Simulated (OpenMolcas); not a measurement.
# A workflow on MoCl4O (SMILES O=[Mo](Cl)(Cl)(Cl)Cl)

Wanted: a single-point energy (HF/def2-SVP), then a single-point energy (CASSCF(4,5)/def2-SVP) of MoCl4O. 

The calculation is run with OpenMolcas 26.06.

1 further run of the same task is left out (set aside as unsound or not needed).

### 1 Starting point

MoCl4O has 6 atoms, charge 0, and is taken as a singlet. SMILES: `O=[Mo](Cl)(Cl)(Cl)Cl`. The Mo2–Cl5 distance was set to 4.273 Å, away from the relaxed value. At this shape a bond of the SMILES string is far longer than usual.

Bond lengths: O1–Mo2 1.667 Å, Mo2–Cl3 2.233 Å, Mo2–Cl4 2.233 Å, Mo2–Cl6 2.233 Å. Angles: O1–Mo2–Cl3 92.8°, O1–Mo2–Cl4 92.8°, O1–Mo2–Cl6 92.7°, Cl3–Mo2–Cl4 119.7°, Cl3–Mo2–Cl6 119.8°, Cl4–Mo2–Cl6 119.8°.

### 2 A single-point energy at HF/def2-SVP (RICD fitting, core potential) (run 1)

File step1.input:

```
>>> EXPORT MOLCAS_PRINT=2

&GATEWAY
  BasLib=$CurrDir
  Coord
  6
  bohr
  O     -2.48631077    -5.96813872     2.84002404
  Mo    -1.37696595    -3.30744213     1.57182884
  Cl     2.63915560    -4.45962704     2.16427687
  Cl    -3.24324057    -4.05639728    -2.13793031
  Cl     1.46501018     3.51842438    -1.67223754
  Cl    -3.31312264    -0.89530122     4.44300312
  Basis=def2-SVP
  Group=NoSym
  RICD

&SEWARD

&SCF
  PrOrbitals=1 2
```

The basis set def2-SVP is read from a file made from the Basis Set Exchange's data (not shown).

The run is started by

```
$ export MOLCAS_MEM=1860
$ pymolcas step1.input > step1.log
```

What it wrote:

```text
--- Start Module: gateway ---
[...]
--- Stop Module: gateway /rc=_RC_ALL_IS_WELL_ ---
--- Start Module: seward ---
[...]
      Basis functions          117
--- Stop Module: seward /rc=_RC_ALL_IS_WELL_ ---
[...]
--- Start Module: scf ---
[...]
       Convergence after  49 Iterations
[...]
::    Total SCF energy                              -1979.6487276127
[...]
      Total spin, S                                     0.0000000000
[...]
      Total electronic charge=   90.000000
      Total            charge=   -0.000000
[...]
      Dipole Moment (debye):
      Origin of the operator (angstrom)=   -0.5428   -1.3040    0.6196
                   X= -4.7015E+00               Y= -1.1294E+01               Z=  5.3656E+00           Total=  1.3358E+01
      Quadrupole Moment (debye*angstrom):
[...]
--- Stop Module: scf /rc=_RC_ALL_IS_WELL_ ---
[...]
```

It took 24 s on 1 thread of Arm Neoverse V1, shared host; peak memory 0.095 GiB.

### 3 A single-point energy at CASSCF(4,5)/def2-SVP (RICD fitting, core potential) (run 2)

File step2.input:

```
>>> EXPORT MOLCAS_PRINT=2

&GATEWAY
  BasLib=$CurrDir
  Coord
  6
  bohr
  O     -2.48631077    -5.96813872     2.84002404
  Mo    -1.37696595    -3.30744213     1.57182884
  Cl     2.63915560    -4.45962704     2.16427687
  Cl    -3.24324057    -4.05639728    -2.13793031
  Cl     1.46501018     3.51842438    -1.67223754
  Cl    -3.31312264    -0.89530122     4.44300312
  Basis=def2-SVP
  Group=NoSym
  RICD

&SEWARD

&RASSCF
  FileOrb=$CurrDir/step1.ScfOrb
  Spin=1
  Nactel=4 0 0
  Inactive=43
  Ras2=5
  OrbListing=Few
  OrbAppear=Compact
```

The basis set def2-SVP is read from a file made from the Basis Set Exchange's data (not shown).

The run is started by

```
$ export MOLCAS_MEM=1860
$ pymolcas step2.input > step2.log
```

What it wrote:

```text
--- Start Module: gateway ---

                                              &GATEWAY

                       available to each process: 1.9 GB of memory, 1 thread

 Basis Set     1 Label: O.DEF2-SVP
 Basis set is read from library:.
 basistype.tbl is not found

 Basis Set     2 Label: MO.DEF2-SVP
 Basis set is read from library:.
 basistype.tbl is not found

 Basis Set     3 Label: CL.DEF2-SVP
 Basis set is read from library:.
 basistype.tbl is not found

++    Symmetry information:
      ---------------------

                    Character Table for C1

                             E
                    a        1  x, y, xy, Rz, z, xz, Ry, yz, Rx, I
--

++    Basis set information:
      ----------------------

      Basis set label: O.DEF2-SVP.........

      Electronic valence basis set:
      ------------------
      Associated Effective Charge   8.000000 au
      Associated Actual Charge      8.000000 au
      Nuclear Model: Point charge

      Shell  nPrim  nBasis  Cartesian Spherical Contaminant
         s       7       3        X
         p       4       2        X
         d       1       1                 X

      Basis set label: MO.DEF2-SVP....ECP.....

      Electronic valence basis set:
      ------------------
      Associated Effective Charge  14.000000 au
      Associated Actual Charge     42.000000 au
      Nuclear Model: Point charge

      Shell  nPrim  nBasis  Cartesian Spherical Contaminant
         s       7       5        X
         p       6       3        X
         d       5       2                 X
         f       1       1                 X

      Pseudo Potential specification:
      =======================================

      Number of Core Electrons:  28

      Potential  nTerms
           H       2
         s-H       4
         p-H       4
         d-H       4

      Effective Core Potential specification:
      =======================================

[... 111 lines left out ...]
      Nuclear repulsion energy =  537.96243258
[... 68 lines left out ...]
                                         RASSCF iterations: Energy and convergence statistics
[... 10 lines left out ...]
      No convergence after200 iterations
[... 7 lines left out ...]
      Note: transformation to natural orbitals
[... 2 lines left out ...]
      printout of CI-coefficients larger than  0.05 for root  1
      energy=   -1979.789492
      conf/sym  11111     Coeff  Weight
[... 5 lines left out ...]
      Natural orbitals and occupation numbers for root  1
[... 3 lines left out ...]
      *                                                    Final results                                                     *
[... 2 lines left out ...]
++    Final optimization conditions:
[... 3 lines left out ...]
      RASSCF energy for state  1                  -1979.78949156
[... 9 lines left out ...]
      Final state energy(ies):
[... 2 lines left out ...]
::    RASSCF root number  1 Total energy:  -1979.78949156
[... 62 lines left out ...]
--

      Von Neumann Entropy (Root   1) =  1.10662

      Mulliken population analysis for root number:  1
      -----------------------------------------------

++    Molecular charges:
      ------------------

      Mulliken charges per centre and basis function type
      ---------------------------------------------------

                O1      MO2     CL3     CL4     CL5     CL6
      1s       3.9180  2.2991  5.9508  5.9418  5.9977  5.9422
      2px      1.4402  2.2035  3.5388  3.7694  3.9428  3.7530
      2pz      1.5610  2.2326  3.8612  3.7006  3.2960  3.7055
[... 15 lines of this table left out ...]
      N-E     -0.3983  1.1079 -0.2179 -0.2605  0.0308 -0.2619

      Total electronic charge=   90.000000

      Total            charge=   -0.000000
--

      Expectation values of various properties for root number:  1
      -----------------------------------------------------------

++    Molecular properties:
      ---------------------

      Charge (e):
                      =   -0.0000
      Dipole Moment (debye):
      Origin of the operator (angstrom)=   -0.5428   -1.3040    0.6196
                   X=  1.3530E+00               Y=  2.7740E+00               Z= -1.2386E+00           Total=  3.3256E+00
      Quadrupole Moment (debye*angstrom):
      Origin of the operator (angstrom)=   -0.5428   -1.3040    0.6196
                  XX= -8.1100E+01              XY= -3.0398E-01              XZ= -2.9817E-01              YY= -8.0922E+01
                  YZ=  2.7358E-01              ZZ= -8.0880E+01
      In traceless form (debye*angstrom)
                  XX= -1.9879E-01              XY= -4.5597E-01              XZ= -4.4725E-01              YY=  6.7907E-02
                  YZ=  4.1036E-01              ZZ=  1.3088E-01
--

      Average orbitals are written to the RASORB file
      Natural orbitals for root   1 are written to the RASORB.1 file
      Spin density orbitals for root   1 are written to the SPDORB.1 file

--- Stop Module: rasscf /rc=_RC_NOT_CONVERGED_ ---
--- Module rasscf spent 1 minute 55 seconds ---

.#######################.
.# Convergence problem #.
.#######################.

    Timing: Wall=117.99 User=114.11 System=3.81
```

Run time: 2 min. Hardware: 1 thread of Arm Neoverse V1, shared host; peak memory 0.096 GiB.

No converged result was reached.

### 4 Results

| quantity | value |
| --- | --- |
| run 1, HF/def2-SVP: total energy | -1979.64873 Eh |
| run 1, HF/def2-SVP: dipole moment | 13.36 D |
| run 1, HF/def2-SVP: HOMO energy | -7.54 eV |
| run 1, HF/def2-SVP: LUMO energy | -3.95 eV |
| run 1, HF/def2-SVP: HOMO–LUMO gap | 3.59 eV |
| run 2, CASSCF(4,5)/def2-SVP | no result (not converged) |

What this shows: One bond (run 1, HF/def2-SVP) is far stretched, which a spin-restricted single reference describes badly; a broken-symmetry solution may lie lower. 1 of the 2 runs did not end normally.
